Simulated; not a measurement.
# TiNbC2: the cost of one run

Method: DFT PBE, scalar-relativistic, plane waves, PAW.

## (1) The structure to begin with

Symmetry: R-3m, No. 166, trigonal system. The conventional cell has a = 3.130 Å, b = 3.130 Å, c = 15.290 Å, α = 90.00°, β = 90.00°, γ = 120.00°. Around Ti (site symmetry -3m) lie 6 C at 2.19 Å. Nb (site symmetry -3m) has 6 C at 2.23 Å as nearest neighbours. C (site symmetry 3m) has 3 Ti at 2.19 Å and 3 Nb at 2.23 Å as nearest neighbours.

Coordinates:

```
CELL_PARAMETERS angstrom
1.56522 0.90368 5.09669
-1.56522 0.90368 5.09669
0.00000 -1.80736 5.09669
ATOMIC_POSITIONS crystal
Ti 0.50000 0.50000 0.50000
Nb 0.00000 0.00000 0.00000
C 0.75243 0.75243 0.75243
C 0.24757 0.24757 0.24757
```

The structure comes from the Materials Project (structure only).

## (2) A change within the space group

The change: strain xx, yy, zz, yz, xz, xy = +1.0, +1.0, +4.0, +0.0, +0.0, +0.0 %; atoms moved by 0.10 Å root mean square, at most 0.14 Å.

File input.yaml:

```yaml
crystal:
  lattice:
    - [1.5802752607, 0.9123723472, 5.2986256862]
    - [-1.5802752607, 0.9123723472, 5.2986256862]
    - [0.0, -1.8247446942, 5.2986256862]
  atoms:
    - { symbol: Ti, position: [0.5, 0.5, 0.5] }
    - { symbol: Nb, position: [0.0, 0.0, 0.0] }
    - { symbol: C, position: [0.7431819796, 0.7431819796, 0.7431819796] }
    - { symbol: C, position: [0.2568180204, 0.2568180204, 0.2568180204] }
basis:
  ecutwfc: 420
kpoints:
  mp_grid: { grid: [15, 15, 15] }
hamiltonian:
  xc: pbe
scf:
  occupations: { method: gaussian, width: 0.1 }
output:
  forces: true
  stress: true
  eigenvalues: true
```

Run with:

```console
dft run input.yaml --threads 1 --pin off --max-ram 1331MiB --backend cpu --events-out ev --progress --plain --runs-dir out
```

What time and memory should one allow on 1 thread of an x86-64 CPU, shared host?

About 8.2 s, with a peak of 0.6 GiB.
